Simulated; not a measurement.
# AlClH5NO2: two geometries relaxed

Aim: relax the geometries before and after the reaction (ligand exchange), and see whether they are two minima and how far apart in energy. Meant to form: Al1–N7, H10–Cl2; to break: Al1–Cl2, H10–N7. The start is a guess near the saddle point, from which both ends are pulled out.

Method: RKS PBE-D4/6-31G*.

### 1 Starting point

Bond lengths: Al1–Cl2 2.580 Å, Al1–O3 1.780 Å, O3–H4 1.010 Å, Al1–O5 1.780 Å, O5–H6 1.010 Å, Al1–N7 2.220 Å, N7–H8 1.060 Å, N7–H9 1.060 Å. Angles: Cl2–Al1–O3 120.0°, Cl2–Al1–O5 120.0°, Cl2–Al1–N7 71.6°, O3–Al1–O5 120.0°, O3–Al1–N7 96.8°, O5–Al1–N7 101.3°, Al1–O3–H4 109.5°, Al1–O5–H6 109.5°, Al1–N7–H8 120.0°, Al1–N7–H9 120.0°, H8–N7–H9 120.0°.

As a file:

```xyz
10

Al    0.0000    0.0000    0.0000
Cl    0.0000    0.0000    2.5800
O     1.5415    0.0000   -0.8900
H     1.8414   -0.9519   -1.0449
O    -1.5415    0.0000   -0.8900
H    -2.0512   -0.8467   -0.6815
N     0.0995    2.1044    0.7000
H     0.4930    2.3259    1.6590
H    -0.2465    2.8877    0.0753
H     0.0692    1.4632    1.8747
```

### 2 Pulling towards end A

Springs on the bonds that form and break draw the guess towards this end; the thresholds are loose.

input.yaml reads:

```yaml
crystal:
  periodic: [false, false, false]
  atoms:
    - { symbol: Al, position_ang: [0.0, 0.0, 0.0] }
    - { symbol: Cl, position_ang: [0.0, 0.0, 2.58] }
    - { symbol: O, position_ang: [1.5415, 0.0, -0.89] }
    - { symbol: H, position_ang: [1.8414, -0.9519, -1.0449] }
    - { symbol: O, position_ang: [-1.5415, 0.0, -0.89] }
    - { symbol: H, position_ang: [-2.0512, -0.8467, -0.6815] }
    - { symbol: "N", position_ang: [0.0995, 2.1044, 0.7] }
    - { symbol: H, position_ang: [0.493, 2.3259, 1.659] }
    - { symbol: H, position_ang: [-0.2465, 2.8877, 0.0753] }
    - { symbol: H, position_ang: [0.0692, 1.4632, 1.8747] }
basis:
  gaussian: { orbitals: "6-31G*" }
hamiltonian:
  xc: pbe
  dispersion: d4
relax:
  f_tol: 0.15
  max_steps: 25
  restrain:
    - { distance: [0, 6], at: 3.12, k: 30.0 }
    - { distance: [9, 1], at: 2.57, k: 30.0 }
    - { distance: [0, 1], at: 2.23, k: 30.0 }
    - { distance: [9, 6], at: 1.06, k: 30.0 }
```

On the command line:

```bash
$ dft run input.yaml --threads 2 --pin off --max-ram 3072MiB --backend cpu --events-out ev --progress --plain --runs-dir out
```

The log of the run, shortened:

```text
Warning: RAYON_NUM_THREADS=2 ignored (pool sized by the plan → 2); use --threads N
[...]
Functional definition: PBE
[...]
1113 factors; their error is unknown
[...]
mean field -24769.78796117 eV, -910.2729180075 hartree, gradient 1.2e-5 eV, S^2 0.000000; 0 other end points of the search recorded, 0 dependent functions left out
[...]
reference -24769.78800841 eV, -910.2729197437 hartree; 29, 29 occupied and 64, 64 virtual orbitals, 1113 factors
relax step   1: F+E_penalty+E_count = -24769.98487848 eV  Δ(F+E_penalty+E_count) = +0.000e0 eV  max|allowed force component| = 3.877e0 eV/Å  E_restraint = 28.52517073 eV  max|allowed force component, restraints' pulls added| = 2.761e1 eV/Å  Δτ_max = 0.0000 Å  (30 SCF iters, accepted)
[...]
relax step   3: F+E_penalty+E_count = -24770.17559420 eV  Δ(F+E_penalty+E_count) = -5.913e-1 eV  max|allowed force component| = 5.070e0 eV/Å  E_restraint = 3.67184802 eV  max|allowed force component, restraints' pulls added| = 8.514e0 eV/Å  Δτ_max = 0.1946 Å  (35 SCF iters, accepted)
[...]
relax step   5: F+E_penalty+E_count = -24772.75135868 eV  Δ(F+E_penalty+E_count) = -1.220e0 eV  max|allowed force component| = 3.451e0 eV/Å  E_restraint = 0.05758424 eV  max|allowed force component, restraints' pulls added| = 2.911e0 eV/Å  Δτ_max = 0.1947 Å  (30 SCF iters, accepted)
[...]
relax step   7: F+E_penalty+E_count = -24773.55525101 eV  Δ(F+E_penalty+E_count) = -2.601e-1 eV  max|allowed force component| = 1.786e0 eV/Å  E_restraint = 0.03088033 eV  max|allowed force component, restraints' pulls added| = 7.598e-1 eV/Å  Δτ_max = 0.2000 Å  (35 SCF iters, accepted)
[...]
relax step   8: F+E_penalty+E_count = -24773.68181652 eV  Δ(F+E_penalty+E_count) = -1.266e-1 eV  max|allowed force component| = 1.172e0 eV/Å  E_restraint = 0.03038485 eV  max|allowed force component, restraints' pulls added| = 3.320e-1 eV/Å  Δτ_max = 0.2000 Å  (36 SCF iters, accepted)
[...]
relax step   9: F+E_penalty+E_count = -24773.72708969 eV  Δ(F+E_penalty+E_count) = -4.527e-2 eV  max|allowed force component| = 1.037e0 eV/Å  E_restraint = 0.02648677 eV  max|allowed force component, restraints' pulls added| = 1.744e-1 eV/Å  Δτ_max = 0.1994 Å  (35 SCF iters, accepted)
  distance Al 0 - N 6 = 3.0899 Å
  distance H 9 - Cl 1 = 2.5780 Å
  distance Al 0 - Cl 1 = 2.2077 Å
  distance H 9 - N 6 = 1.0427 Å
[...]
1113 factors; their error is unknown
mean field -24773.56879006 eV, -910.4118609065 hartree, gradient 3.8e-6 eV, S^2 0.000000; 0 other end points of the search recorded, 0 dependent functions left out
[...]
```

### 3 More of the same log: pulled along the bonds that form and break, towards end A

The log, continued:

```text
reference -24773.56883618 eV, -910.4118626014 hartree; 29, 29 occupied and 64, 64 virtual orbitals, 1113 factors
relax step  10: F+E_penalty+E_count = -24773.75296863 eV  Δ(F+E_penalty+E_count) = -2.588e-2 eV  max|allowed force component| = 1.089e0 eV/Å  E_restraint = 0.02220627 eV  max|allowed force component, restraints' pulls added| = 4.092e-1 eV/Å  Δτ_max = 0.1995 Å  (34 SCF iters, accepted)
  distance Al 0 - N 6 = 3.0955 Å
  distance H 9 - Cl 1 = 2.5786 Å
  distance Al 0 - Cl 1 = 2.2084 Å
  distance H 9 - N 6 = 1.0415 Å
these checks for a lower state are left out or cut short: starts, cluster_reference, orbital_swaps, neighbouring_geometries, increment
1113 factors; their error is unknown
mean field evaluation 96: about -24773.6009 eV, gradient 9.4e-4 eV
mean field -24773.60089353 eV, -910.4130406874 hartree, gradient 4.7e-6 eV, S^2 0.000000; 0 other end points of the search recorded, 0 dependent functions left out
the calculation of the forces begins
reference -24773.60093983 eV, -910.4130423888 hartree; 29, 29 occupied and 64, 64 virtual orbitals, 1113 factors
relax step  11: F+E_penalty+E_count = -24773.78520601 eV  Δ(F+E_penalty+E_count) = -3.224e-2 eV  max|allowed force component| = 9.708e-1 eV/Å  E_restraint = 0.02899968 eV  max|allowed force component, restraints' pulls added| = 2.482e-1 eV/Å  Δτ_max = 0.1999 Å  (35 SCF iters, accepted)
  distance Al 0 - N 6 = 3.0943 Å
  distance H 9 - Cl 1 = 2.5710 Å
  distance Al 0 - Cl 1 = 2.2000 Å
  distance H 9 - N 6 = 1.0408 Å
these checks for a lower state are left out or cut short: starts, cluster_reference, orbital_swaps, neighbouring_geometries, increment
1113 factors; their error is unknown
mean field -24773.62210357 eV, -910.4138201419 hartree, gradient 7.3e-6 eV, S^2 0.000000; 0 other end points of the search recorded, 0 dependent functions left out
the calculation of the forces begins
reference -24773.62214953 eV, -910.4138218309 hartree; 29, 29 occupied and 64, 64 virtual orbitals, 1113 factors
relax step  12: F+E_penalty+E_count = -24773.80613281 eV  Δ(F+E_penalty+E_count) = -2.093e-2 eV  max|allowed force component| = 1.067e0 eV/Å  E_restraint = 0.02679698 eV  max|allowed force component, restraints' pulls added| = 8.259e-2 eV/Å  Δτ_max = 0.1489 Å  (30 SCF iters, accepted)
  distance Al 0 - N 6 = 3.0942 Å
  distance H 9 - Cl 1 = 2.5769 Å
  distance Al 0 - Cl 1 = 2.2027 Å
  distance H 9 - N 6 = 1.0419 Å
these checks for a lower state are left out or cut short: starts, cluster_reference, orbital_swaps, neighbouring_geometries, increment
1113 factors; their error is unknown
mean field -24773.59683572 eV, -910.4128915655 hartree, gradient 2.0e-5 eV, S^2 0.000000; 0 other end points of the search recorded, 0 dependent functions left out
the calculation of the forces begins
reference -24773.59688122 eV, -910.4128932378 hartree; 29, 29 occupied and 64, 64 virtual orbitals, 1113 factors
relax step  13: F+E_penalty+E_count = -24773.78081856 eV  Δ(F+E_penalty+E_count) = +2.531e-2 eV  max|allowed force component| = 8.678e-1 eV/Å  E_restraint = 0.02190605 eV  max|allowed force component, restraints' pulls added| = 4.728e-1 eV/Å  Δτ_max = 0.1583 Å  (28 SCF iters, rejected (line search))
  distance Al 0 - N 6 = 3.1001 Å
  distance H 9 - Cl 1 = 2.5851 Å
  distance Al 0 - Cl 1 = 2.2056 Å
  distance H 9 - N 6 = 1.0445 Å
these checks for a lower state are left out or cut short: starts, cluster_reference, orbital_swaps, neighbouring_geometries, increment
1113 factors; their error is unknown
mean field -24773.62481817 eV, -910.4139199016 hartree, gradient 4.9e-6 eV, S^2 0.000000; 0 other end points of the search recorded, 0 dependent functions left out
the calculation of the forces begins
reference -24773.62486392 eV, -910.4139215830 hartree; 29, 29 occupied and 64, 64 virtual orbitals, 1113 factors
relax step  14: F+E_penalty+E_count = -24773.80878886 eV  Δ(F+E_penalty+E_count) = -2.656e-3 eV  max|allowed force component| = 1.034e0 eV/Å  E_restraint = 0.02511117 eV  max|allowed force component, restraints' pulls added| = 2.629e-1 eV/Å  Δτ_max = 0.0772 Å  (29 SCF iters, accepted)
  distance Al 0 - N 6 = 3.0937 Å
  distance H 9 - Cl 1 = 2.5768 Å
  distance Al 0 - Cl 1 = 2.2046 Å
  distance H 9 - N 6 = 1.0430 Å
these checks for a lower state are left out or cut short: starts, cluster_reference, orbital_swaps, neighbouring_geometries, increment
1113 factors; their error is unknown
mean field -24773.62694374 eV, -910.4139980151 hartree, gradient 1.1e-5 eV, S^2 0.000000; 0 other end points of the search recorded, 0 dependent functions left out
the calculation of the forces begins
reference -24773.62698959 eV, -910.4139996999 hartree; 29, 29 occupied and 64, 64 virtual orbitals, 1113 factors
relax step  15: F+E_penalty+E_count = -24773.81097814 eV  Δ(F+E_penalty+E_count) = -2.189e-3 eV  max|allowed force component| = 1.080e0 eV/Å  E_restraint = 0.02558277 eV  max|allowed force component, restraints' pulls added| = 1.812e-1 eV/Å  Δτ_max = 0.0571 Å  (29 SCF iters, accepted)
  distance Al 0 - N 6 = 3.0939 Å
  distance H 9 - Cl 1 = 2.5770 Å
  distance Al 0 - Cl 1 = 2.2042 Å
  distance H 9 - N 6 = 1.0423 Å
these checks for a lower state are left out or cut short: starts, cluster_reference, orbital_swaps, neighbouring_geometries, increment
1113 factors; their error is unknown
mean field evaluation 128: about -24773.6674 eV, gradient 1.1e-2 eV
mean field -24773.62795850 eV, -910.4140353068 hartree, gradient 3.5e-6 eV, S^2 0.000000; 0 other end points of the search recorded, 0 dependent functions left out
the calculation of the forces begins
reference -24773.62800427 eV, -910.4140369886 hartree; 29, 29 occupied and 64, 64 virtual orbitals, 1113 factors
relax step  16: F+E_penalty+E_count = -24773.81215327 eV  Δ(F+E_penalty+E_count) = -1.175e-3 eV  max|allowed force component| = 1.002e0 eV/Å  E_restraint = 0.02543728 eV  max|allowed force component, restraints' pulls added| = 2.491e-2 eV/Å  Δτ_max = 0.0324 Å  (30 SCF iters, accepted)
  distance Al 0 - N 6 = 3.0950 Å
  distance H 9 - Cl 1 = 2.5769 Å
  distance Al 0 - Cl 1 = 2.2036 Å
  distance H 9 - N 6 = 1.0420 Å
1113 factors; their error is unknown
mean field -24773.62795850 eV, -910.4140353068 hartree, gradient 9.4e-6 eV, S^2 0.000000; 1 other end points of the search recorded, 0 dependent functions left out
the calculation of the forces begins
reference -24773.62800427 eV, -910.4140369886 hartree; 29, 29 occupied and 64, 64 virtual orbitals, 1113 factors
Total energy: -24773.81219903 eV, -910.4208060214 hartree
Atom 0 at     0.047790    -0.475141     0.059296 Å, force    -0.160338     0.725219     1.002247 eV/Å
Atom 1 at    -0.352550    -0.508894     2.225913 Å, force     0.128098    -0.200984    -0.749481 eV/Å
Atom 2 at     1.682150    -0.681743    -0.423579 Å, force     0.024756    -0.002198    -0.001240 eV/Å
Atom 3 at     1.840112    -0.736254    -1.383867 Å, force    -0.006064    -0.002561     0.003272 eV/Å
Atom 4 at    -1.237713    -0.649276    -1.070971 Å, force    -0.003726    -0.010628    -0.000804 eV/Å
Atom 5 at    -2.147484    -0.634451    -0.723381 Å, force    -0.000604     0.006360    -0.003504 eV/Å
Atom 6 at     0.083730     2.483636     0.966588 Å, force    -0.070272    -0.949408     0.262173 eV/Å
Atom 7 at     0.990608     2.959229     0.991156 Å, force    -0.003436     0.001601     0.005388 eV/Å
Atom 8 at    -0.642423     3.195955     0.847854 Å, force    -0.004590    -0.006779    -0.004303 eV/Å
Atom 9 at    -0.058818     2.029538     1.893591 Å, force     0.096174     0.439377    -0.513749 eV/Å
Dipole moment:    -0.183670     0.617006    -0.160598 e Å
```

It took 35 s on 2 threads of Arm Neoverse V1, shared host; peak memory 0.15 GiB.

Relaxation path:

| step | energy from step 1 (eV) | largest force component (eV/Å) |
| --- | --- | --- |
| 1 | 0.0000 | 3.8775 |
| 2 | 0.4005 | 4.9791 |
| 3 | -0.1907 | 5.0702 |
| 4 | -1.5467 | 4.2496 |
| 5 | -2.7665 | 3.4508 |
| 6 | -3.3103 | 2.4872 |
| 7 | -3.5704 | 1.7858 |
| 8 | -3.6969 | 1.1717 |
| 9 | -3.7422 | 1.0366 |
| 10 | -3.7681 | 1.0892 |
| 11 | -3.8003 | 0.9708 |
| 12 | -3.8213 | 1.0673 |
| 13x | -3.7959 | 0.8678 |
| 14 | -3.8239 | 1.0340 |
| 15 | -3.8261 | 1.0796 |
| 16 | -3.8273 | 1.0022 |

Step 1 is the start. 1 step was tried and not accepted (13; marked x where the table lists them). Energies and forces in the table leave out the springs, which the log lists apart; the run stops on the force with the springs' pull added.

After: Bond lengths: Al1–Cl2 2.204 Å, Al1–O3 1.717 Å, O3–H4 0.975 Å, Al1–O5 1.721 Å, O5–H6 0.974 Å, N7–H8 1.024 Å, N7–H9 1.024 Å, N7–H10 1.042 Å. Angles: Cl2–Al1–O3 116.6°, Cl2–Al1–O5 120.6°, O3–Al1–O5 121.0°, Al1–O3–H4 116.0°, Al1–O5–H6 117.5°, H8–N7–H9 107.9°, H8–N7–H10 107.6°, H9–N7–H10 108.0°.

Pairs that crossed the distance rule for bonds on the way: came closer N7–H10; moved apart Al1–N7.

### 4 End point A

It starts where the restrained run ended.

input.yaml reads:

```yaml
crystal:
  periodic: [false, false, false]
  atoms:
    - { symbol: Al, position_ang: [0.04779, -0.475141, 0.059296] }
    - { symbol: Cl, position_ang: [-0.35255, -0.508894, 2.225913] }
    - { symbol: O, position_ang: [1.68215, -0.681743, -0.423579] }
    - { symbol: H, position_ang: [1.840112, -0.736254, -1.383867] }
    - { symbol: O, position_ang: [-1.237713, -0.649276, -1.070971] }
    - { symbol: H, position_ang: [-2.147484, -0.634451, -0.723381] }
    - { symbol: "N", position_ang: [0.08373, 2.483636, 0.966588] }
    - { symbol: H, position_ang: [0.990608, 2.959229, 0.991156] }
    - { symbol: H, position_ang: [-0.642423, 3.195955, 0.847854] }
    - { symbol: H, position_ang: [-0.058818, 2.029538, 1.893591] }
basis:
  gaussian: { orbitals: "6-31G*" }
hamiltonian:
  xc: pbe
  dispersion: d4
relax:
  f_tol: 0.03
  max_steps: 50
```

On the command line:

```bash
$ dft run input.yaml --threads 2 --pin off --max-ram 3072MiB --backend cpu --events-out ev --progress --plain --runs-dir out
```

The log of the run, shortened:

```text
Warning: RAYON_NUM_THREADS=2 ignored (pool sized by the plan → 2); use --threads N
[...]
[... 1 set-up line as earlier in the session ...]
[...]
1113 factors; their error is unknown
[...]
mean field -24773.62795693 eV, -910.4140352491 hartree, gradient 6.1e-5 eV, S^2 0.000000; 0 other end points of the search recorded, 0 dependent functions left out
[...]
reference -24773.62800328 eV, -910.4140369524 hartree; 29, 29 occupied and 64, 64 virtual orbitals, 1113 factors
relax step   1: F+E_penalty+E_count = -24773.81215172 eV  Δ(F+E_penalty+E_count) = +0.000e0 eV  max|allowed force component| = 1.002e0 eV/Å  Δτ_max = 0.0000 Å  (26 SCF iters, accepted)
[...]
relax step   4: F+E_penalty+E_count = -24774.63579029 eV  Δ(F+E_penalty+E_count) = -2.823e-1 eV  max|allowed force component| = 9.910e-1 eV/Å  Δτ_max = 0.1959 Å  (28 SCF iters, accepted)
[...]
Total energy: -24774.99476832 eV, -910.4642646412 hartree
Atom 0 at    -0.011736     0.073543     0.246954 Å, force     0.016609     0.025694     0.013573 eV/Å
Atom 1 at    -0.315960    -0.957778     2.130010 Å, force    -0.004516    -0.002477    -0.001580 eV/Å
Atom 2 at     1.595915     0.081874    -0.424287 Å, force    -0.003015    -0.000459    -0.000478 eV/Å
Atom 3 at     1.900278    -0.722608    -0.878204 Å, force     0.002007    -0.003957    -0.002634 eV/Å
Atom 4 at    -1.402806     0.068336    -0.802516 Å, force    -0.007262    -0.019618     0.008801 eV/Å
Atom 5 at    -2.082914    -0.592027    -0.578941 Å, force    -0.005099     0.008665    -0.009867 eV/Å
Atom 6 at     0.104388     2.002989     0.849924 Å, force     0.006232    -0.006757     0.000172 eV/Å
Atom 7 at     1.048036     2.341245     0.620870 Å, force    -0.003087     0.006408     0.003212 eV/Å
Atom 8 at    -0.583671     2.585345     0.357498 Å, force    -0.001859     0.002338     0.002239 eV/Å
Atom 9 at    -0.046127     2.101680     1.861293 Å, force    -0.000010    -0.009838    -0.013439 eV/Å
Dipole moment:     0.001385     0.837116     0.018509 e Å
```

Wall time 27 s (2 threads of Arm Neoverse V1, shared host); peak memory 0.15 GiB.

The steps of the relaxation:

| step | energy from step 1 (eV) | largest force component (eV/Å) |
| --- | --- | --- |
| 1 | 0.0000 | 1.0020 |
| 2 | -0.2445 | 0.6434 |
| 3 | -0.5414 | 0.5182 |
| 4 | -0.8236 | 0.9910 |
| 5 | -1.0425 | 0.6624 |
| 6 | -1.1241 | 0.4418 |
| 7 | -1.1430 | 0.2664 |
| 8 | -1.1497 | 0.7049 |
| 9 | -1.1757 | 0.1797 |
| 10 | -1.1805 | 0.0600 |
| 11 | -1.1817 | 0.1864 |
| 12 | -1.1826 | 0.0257 |

Step 1 is the start.

After: Bond lengths: Al1–Cl2 2.168 Å, Al1–O3 1.742 Å, O3–H4 0.973 Å, Al1–O5 1.743 Å, O5–H6 0.974 Å, Al1–N7 2.025 Å, N7–H8 1.028 Å, N7–H9 1.027 Å, N7–H10 1.027 Å. Angles: Cl2–Al1–O3 117.8°, Cl2–Al1–O5 114.2°, Cl2–Al1–N7 101.7°, O3–Al1–O5 120.3°, O3–Al1–N7 93.3°, O5–Al1–N7 103.2°, Al1–O3–H4 117.7°, Al1–O5–H6 114.9°, Al1–N7–H8 107.4°, Al1–N7–H9 111.0°, Al1–N7–H10 112.1°, H8–N7–H9 108.8°, H8–N7–H10 108.8°, H9–N7–H10 108.6°.

Pairs that crossed the distance rule for bonds on the way: came closer Al1–N7.

(Continued in part 2 of 2.)
